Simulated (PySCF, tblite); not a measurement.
# CH9BrOSi3: geometry, infrared bands and NMR shifts

Aim: predict the infrared bands and NMR shifts of CH9BrOSi3 (`[SiH3]O[SiH2][SiH2]CBr`).

The runs use tblite 0.8.0 and PySCF 2.14.0, with density-fitted response routines of our own; the level of theory stands in each step. All values are computed, except where a source is named. Atoms are numbered from 0 throughout.

## (1) The molecule as given

15 atoms, charge 0, multiplicity 1; geometry from: force field or distance geometry start.

Bonds of the start (Å): Si0–O1 1.71, O1–Si2 1.68, Si2–Si3 2.24, Si3–C4 1.87, C4–Br5 1.93, Si0–H6 1.48, Si0–H7 1.48, Si0–H8 1.46, Si2–H9 1.48, Si2–H10 1.46, Si3–H11 1.46, Si3–H12 1.49, C4–H13 1.10, C4–H14 1.11.

## (2) Optimising the geometry with GFN2-xTB

Job settings and geometry (Å):

```
{"job": {"kind": "relax", "xc": "GFN2-xTB", "basis": "xTB"}, "charge": 0, "multiplicity": 1}
Si     2.900500    -0.033400     0.323500
O      1.600800    -1.078400    -0.041500
Si     0.475800    -0.458900    -1.126100
Si    -1.114600     0.564100     0.077900
C     -2.791100    -0.238600    -0.125100
Br    -3.849800     0.274100     1.403700
H      4.047200    -0.202100    -0.589500
H      3.389200    -0.348400     1.686400
H      2.536900     1.377500     0.342800
H     -0.108500    -1.617000    -1.846200
H      1.037100     0.459800    -2.118800
H     -1.256800     1.947400    -0.377100
H     -0.788600     0.567300     1.536200
H     -2.749300    -1.335500    -0.164200
H     -3.333200     0.130100    -1.015200
```

Started as:

```console
$ OMP_NUM_THREADS=1 python probes_run.py task.json out
```

This one command runs all jobs of the session in turn.

What it wrote:

```text
step      E/eV     max force
  0    -548.06813    2.380
  1    -548.21431    1.684
  2    -548.32045    0.844
  3    -548.36612    0.867
  4    -548.44701    0.517
  5    -548.47340    0.479
  6    -548.50150    0.460
  7    -548.51995    0.307
  8    -548.53639    0.383
  9    -548.55259    0.408
 10    -548.57378    0.509
 11    -548.59677    0.516
 12    -548.61461    0.343
 13    -548.62289    0.160
 14    -548.62707    0.155
 15    -548.63319    0.241
 16    -548.64071    0.244
 17    -548.64901    0.270
 18    -548.65781    0.248
 19    -548.66823    0.265
 20    -548.67906    0.318
 21    -548.68802    0.289
 22    -548.69439    0.173
 23    -548.69938    0.211
 24    -548.70535    0.275
 25    -548.71310    0.281
 26    -548.72035    0.258
 27    -548.72507    0.136
 28    -548.72801    0.167
 29    -548.73058    0.147
 30    -548.73340    0.176
 31    -548.73550    0.213
 32    -548.73905    0.191
 33    -548.74161    0.132
 34    -548.74423    0.106
 35    -548.74532    0.109
 36    -548.74671    0.085
 37    -548.74760    0.074
 38    -548.74844    0.105
 39    -548.74923    0.088
 40    -548.75017    0.100
 41    -548.75129    0.117
 42    -548.75224    0.099
 43    -548.75297    0.066
 44    -548.75341    0.061
 45    -548.75378    0.078
 46    -548.75421    0.075
 47    -548.75486    0.060
 48    -548.75551    0.056
 49    -548.75590    0.056
 50    -548.75624    0.052
 51    -548.75651    0.041
 52    -548.75677    0.035
 53    -548.75701    0.035
 54    -548.75724    0.043
 55    -548.75748    0.048
 56    -548.75774    0.044
 57    -548.75804    0.051
 58    -548.75837    0.061
 59    -548.75864    0.042
 60    -548.75882    0.027
 61    -548.75893    0.026
 62    -548.75903    0.027
 63    -548.75916    0.028
 64    -548.75926    0.023
 65    -548.75934    0.022
 66    -548.75938    0.018
 67    -548.75943    0.017
 68    -548.75948    0.019
 69    -548.75955    0.019
 70    -548.75964    0.021
 71    -548.75974    0.022
 72    -548.75984    0.022
 73    -548.75994    0.023
 74    -548.76003    0.021
 75    -548.76013    0.024
 76    -548.76025    0.037
 77    -548.76040    0.051
 78    -548.76057    0.053
 79    -548.76072    0.036
 80    -548.76083    0.027
 81    -548.76091    0.023
 82    -548.76102    0.025
 83    -548.76117    0.033
 84    -548.76135    0.034
 85    -548.76149    0.025
 86    -548.76155    0.014
 87    -548.76159    0.014
 88    -548.76164    0.015
 89    -548.76171    0.022
 90    -548.76183    0.031
 91    -548.76195    0.029
 92    -548.76202    0.016
 93    -548.76205    0.010
 94    -548.76206    0.010
```

Relaxation path: (not every step is listed)

```tsv
step	energy from step 0 (eV)	largest force (eV/Å)
0	0.0000	2.3798
1	-0.1462	1.6837
2	-0.2523	0.8436
3	-0.2980	0.8673
4	-0.3789	0.5166
5	-0.4053	0.4786
6	-0.4334	0.4598
7	-0.4518	0.3075
8	-0.4683	0.3833
16	-0.5726	0.2436
24	-0.6372	0.2753
32	-0.6709	0.1906
40	-0.6820	0.0997
48	-0.6874	0.0561
56	-0.6896	0.0444
64	-0.6911	0.0232
72	-0.6917	0.0225
80	-0.6927	0.0266
88	-0.6935	0.0150
89	-0.6936	0.0220
90	-0.6937	0.0312
91	-0.6938	0.0291
92	-0.6939	0.0155
93	-0.6939	0.0103
94	-0.6939	0.0098
```

Distances of close pairs at the start and the end, largest changes first:

```tsv
bond	before (Å)	after (Å)	change (Å)
Si0–O1	1.707	1.619	-0.088
Si2–Si3	2.242	2.305	+0.063
O1–Si2	1.681	1.619	-0.062
Si3–C4	1.870	1.916	+0.046
C4–Br5	1.929	1.951	+0.022
Si3–H12	1.494	1.473	-0.021
Si0–H7	1.482	1.462	-0.020
C4–H14	1.105	1.087	-0.018
```

The final coordinates are the input of the step that follows.

## (3) Infrared spectrum with GFN2-xTB

Job settings and geometry (Å):

```
{"job": {"kind": "ir", "xc": "GFN2-xTB", "basis": "xTB"}, "charge": 0, "multiplicity": 1}
Si     3.154833     0.083930     0.314875
O      1.847099    -0.095330    -0.622992
Si     0.382419    -0.425449    -1.228380
Si    -1.140922     0.533604     0.211271
C     -2.859207    -0.244844    -0.124172
Br    -4.202207     0.608658     1.003812
H      4.296236    -0.269345    -0.522880
H      3.003264    -0.818229     1.454836
H      3.152762     1.486289     0.723178
H      0.305622    -1.888818    -1.341514
H      0.420901     0.140081    -2.581150
H     -1.347982     1.984684     0.061539
H     -0.916547     0.325622     1.652523
H     -2.901598    -1.304957     0.113727
H     -3.199086    -0.107906    -1.147896
```

What it wrote:

```text
mode    cm-1     km/mol
  1     -20.8      0.25
  2      17.5      0.56
  3      23.7      1.66
  4      49.0      5.10
  5      58.7      3.80
  6      74.3      5.05
  7     130.8      0.12
  8     175.2      5.35
  9     350.7     40.35
 10     437.5      6.65
 11     468.9      1.29
 12     553.2     11.11
 13     566.8     15.92
 14     567.3     10.66
 15     599.2     21.49
 16     605.3     29.16
 17     615.4     69.51
 18     679.1   1082.45
 19     718.1     26.44
 20     719.3     64.06
 21     752.3     47.21
 22     770.1    207.17
 23     776.9    147.88
 24     789.8    539.46
 25     812.7     60.83
 26     826.2    283.78
 27    1085.2      3.43
 28    1111.9    681.67
 29    1174.1     13.22
 30    1435.2     16.60
 31    2166.1     38.09
 32    2181.7    394.85
 33    2192.4    171.18
 34    2212.8    265.74
 35    2262.7    409.98
 36    2276.1    337.74
 37    2292.2    156.34
 38    3002.4     10.41
 39    3003.2      8.64
```

The strongest bands and the atoms that carry them (share of the mass-weighted mode):

```tsv
cm⁻¹	km/mol	atoms
679	1082.5	H11 32 %, H12 25 %, H10 15 %, H9 11 %
790	539.5	H9 26 %, H10 26 %, H12 13 %, H11 13 %
826	283.8	H8 21 %, H7 21 %, H6 19 %
1112	681.7	O1 79 %
2182	394.9	H12 50 %, H9 35 %, H11 10 %
2213	265.7	H10 79 %, H9 12 %
2263	410.0	H7 80 %, H8 13 %
2276	337.7	H8 68 %, H6 21 %
```

## (4) Nuclear shieldings: PBE0/pcSseg-1

Settings changed since step 3:

```diff
@@ -1,2 +1,2 @@
-{"job": {"kind": "ir", "xc": "GFN2-xTB", "basis": "xTB"}, "charge": 0, "multiplicity": 1}
+{"job": {"kind": "nmr", "xc": "PBE0", "basis": "pcSseg-1"}, "charge": 0, "multiplicity": 1}
 Si     3.154833     0.083930     0.314875
```

Level: GIAO PBE0/pcSseg-1 NMR shielding, non-relativistic, gas phase.

What it wrote:

```text
coarse grid: 59176 points
cycle   1  E = -3560.2002831009  dE = -8.773e-01  |g| = 1.026e+00  |ddm| = 3.564e+00
cycle   2  E = -3559.9864526275  dE =  2.138e-01  |g| = 1.350e+00  |ddm| = 1.793e+00
cycle   3  E = -3560.3030193720  dE = -3.166e-01  |g| = 2.746e-01  |ddm| = 1.469e+00
cycle   4  E = -3560.3155806557  dE = -1.256e-02  |g| = 4.447e-02  |ddm| = 2.181e-01
cycle   5  E = -3560.3157276766  dE = -1.470e-04  |g| = 1.785e-02  |ddm| = 4.103e-02
cycle   6  E = -3560.3157987460  dE = -7.107e-05  |g| = 5.288e-03  |ddm| = 2.000e-02
cycle   7  E = -3560.3158065068  dE = -7.761e-06  |g| = 7.244e-04  |ddm| = 5.556e-03
final grid: 119616 points
cycle   8  E = -3560.3157894342  dE = -5.811e-08  |g| = 6.776e-04  |ddm| = 1.888e-03
cycle   9  E = -3560.3157894219  dE =  1.237e-08  |g| = 6.959e-04  |ddm| = 1.412e-03
cycle  10  E = -3560.3157895297  dE = -1.079e-07  |g| = 1.445e-04  |ddm| = 7.130e-04
cycle  11  E = -3560.3157895346  dE = -4.869e-09  |g| = 8.112e-06  |ddm| = 1.248e-04
cycle  12  E = -3560.3157895346  dE = -2.365e-11  |g| = 1.415e-06  |ddm| = 1.204e-05
converged SCF energy = -3560.3157895346

GIAO shielding tensors (ppm)
atom      isotropic    diamagn.    paramagn.     s11        s22        s33       span
  0 Si     391.217     879.996    -488.779    354.084    359.637    459.929    105.845
  1 O      352.980     398.585     -45.605    246.996    401.310    410.634    163.638
  2 Si     382.930     879.751    -496.821    330.851    353.076    464.863    134.012
  3 Si     413.045     881.093    -468.048    375.388    389.661    474.088     98.700
  4 C      167.676     251.337     -83.661    149.231    153.591    200.205     50.973
  5 Br    2336.874    3119.987    -783.113   1941.165   2019.943   3049.514   1108.348
  6 H       26.682      27.997      -1.314     23.125     24.877     32.044      8.919
  7 H       26.663      29.920      -3.257     23.157     25.503     31.330      8.172
  8 H       26.696      29.687      -2.991     23.108     25.463     31.516      8.408
  9 H       26.203      29.962      -3.760     22.428     26.097     30.083      7.655
 10 H       26.118      29.223      -3.106     22.337     25.719     30.298      7.961
 11 H       27.473      29.897      -2.424     23.397     27.558     31.463      8.066
 12 H       27.436      30.522      -3.086     23.416     27.416     31.477      8.061
 13 H       29.198      30.062      -0.864     21.875     28.473     37.246     15.371
 14 H       29.350      29.324       0.026     21.890     28.865     37.294     15.404
```

Wall time 2.4 min (1 thread of Intel Xeon at 2.50GHz, shared host); peak memory 0.81 GiB.

The references, computed at this level on geometries of the same kind, shield at (ppm): 1H TMS 31.72, 13C TMS 186.9, 29Si TMS 349.2, 17O H2O 336.1, 79Br HBr 2622. Their shielding less the atom's gives the shift. The references are single molecules in the gas phase, so shifts against H2O, NH3, PH3, H3PO4 or CFCl3 are not on the usual liquid scales and can be off by tens of ppm. Atoms listed in one row are averaged.

```tsv
atoms	environment	σ (ppm)	δ (ppm)	δ scaled to CDCl3
C4	sp3 CH2 bonded to Br and Si	167.7	19.2	2.0
H9, H10	hydrogen on a silicon bonded to O, Si	26.16	5.56	–
H6, H7, H8	hydrogen on a silicon bonded to O	26.68	5.04	–
H11, H12	hydrogen on a silicon bonded to C, Si	27.45	4.26	–
H13, H14	hydrogen on an sp3 CH2 bonded to Br and Si	29.27	2.44	2.41
Si2	silicon bonded to O, Si, 2 H	382.9	-33.8	–
Si0	silicon bonded to O, 3 H	391.2	-42.1	–
Si3	silicon bonded to C, Si, 2 H	413.0	-63.9	–
O1	oxygen bonded to 2 Si	353.0	-16.9	–
Br5	bromine bonded to C	2337	285	–
```

The scaled column applies a straight-line fit of computed shieldings to shifts measured in CDCl3, with any fitted terms for Cl, Br or S neighbours (root-mean-square error 0.16 ppm for H, 1.9 ppm for C).

The run also stored atomic charges by several schemes (e):

```tsv
atoms	Mulliken	IAO	Hirshfeld	ESP fit
Si0	0.74	0.89	0.40	0.60
O1	-0.72	-0.90	-0.31	-0.43
Si2	0.64	0.75	0.33	0.45
Si3	0.30	0.42	0.23	0.35
C4	-0.50	-0.57	-0.14	-0.68
Br5	-0.17	-0.06	-0.05	-0.07
```

Mayer bond orders: Si0–O1 0.92, O1–Si2 0.92, Si2–Si3 0.89, Si3–C4 0.83, C4–Br5 0.99.

Orbitals, density, ELF and potential are computed afterwards from the orbital file.

Frontier orbitals at PBE0/pcSseg-1, with the share of their density that lies nearest to each atom:

```tsv
orbital	energy (eV)	lies on
HOMO	-7.46	Br5 58 %; Si3 10 %; C4 9 %
LUMO	-1.13	Si2, Si3 about 14 % each; Br5 12 %; C4 8 %
```

ELF in a plane through or near 7 of the atoms.

Values, 10 rows by 14 columns:
```
0.00 0.00 0.00 0.00 0.00 0.00 0.00 0.00 0.00 0.00 0.00 0.00 0.00 0.00
0.00 0.00 0.00 0.00 0.00 0.00 0.00 0.00 0.00 0.00 0.02 0.04 0.00 0.00
0.00 0.00 0.00 0.14 0.27 0.01 0.00 0.24 0.31 0.01 0.64 0.59 0.09 0.00
0.00 0.00 0.02 0.79 0.92 0.08 0.01 0.75 0.81 0.04 0.82 0.28 0.65 0.09
0.00 0.01 0.37 0.15 0.22 0.38 0.03 0.34 0.83 0.77 0.66 0.18 0.87 0.24
0.00 0.33 1.00 0.99 0.36 0.46 0.38 0.97 0.36 0.81 0.74 0.15 0.38 0.01
0.00 0.10 1.00 0.93 0.30 0.81 0.58 0.08 0.28 0.38 0.99 0.22 0.00 0.00
0.00 0.00 0.05 0.04 0.01 0.04 0.36 0.33 0.03 0.02 0.41 0.01 0.00 0.00
0.00 0.00 0.00 0.00 0.00 0.00 0.05 0.04 0.00 0.00 0.00 0.00 0.00 0.00
0.00 0.00 0.00 0.00 0.00 0.00 0.00 0.00 0.00 0.00 0.00 0.00 0.00 0.00
```
The map spans 13.8 Å across and 9.3 Å up, centred on the molecule. Atoms in the plane (x, y in Å): Si0 (-3.2, 0.5), O1 (-1.8, -0.5), Si2 (-0.4, -1.2), Si3 (1.1, 0.6), Br5 (4.2, 1.3), H6 (-4.3, -0.4), H14 (3.2, -1.0).

On the surface of density 0.002 e/bohr³ the electrostatic potential runs from -0.71 V near Br5 to 1.75 V near Si2.

## (5) What came out

| quantity | value |
| --- | --- |
| strongest single infrared mode (GFN2-xTB) | 679 cm⁻¹, 1082 km/mol |
| zero-point energy (GFN2-xTB) | 55.1 kcal/mol |
| 13C shifts against TMS (PBE0/pcSseg-1) | 19.2 ppm |
| 1H shifts against TMS (PBE0/pcSseg-1, means over atoms taken as alike) | 5.56, 5.04, 4.26, 2.44 ppm |
| 29Si shifts against TMS (PBE0/pcSseg-1) | -33.8, -42.1, -63.9 ppm |
| 17O shifts against H2O (PBE0/pcSseg-1) | -16.9 ppm |
| 79Br shifts against HBr (PBE0/pcSseg-1) | 285 ppm |
| surface potential, least and greatest | -0.71 V and 1.75 V |

Over 94 steps the energy fell by 0.694 eV; of the close pairs, Si0–O1 changed most, 1.707 to 1.619 Å. The lowest mode is imaginary (21i cm⁻¹), so the xTB geometry is not a minimum. The strongest single mode, at 679 cm⁻¹, is carried by H11, H12, H10, H9. GFN2-xTB is a fitted tight-binding method: band positions and strengths are rough. Its intensities can rank the bands wrongly. C4 stands next to heavy halogen, whose spin-orbit shielding this run leaves out, so the computed shift lies too far downfield, most of all for carbon beside Br or I. At PBE0/pcSseg-1: The largest span, 1108 ppm, is at Br5, where the paramagnetic term is -783 ppm. By nearest atom (PBE0/pcSseg-1), the HOMO sits on Br5 58 %; Si3 10 % and the LUMO on Si2, Si3 about 14 % each; Br5 12 %. Spin-orbit coupling is left out, which matters for shieldings and couplings at and beside the heavy atoms.
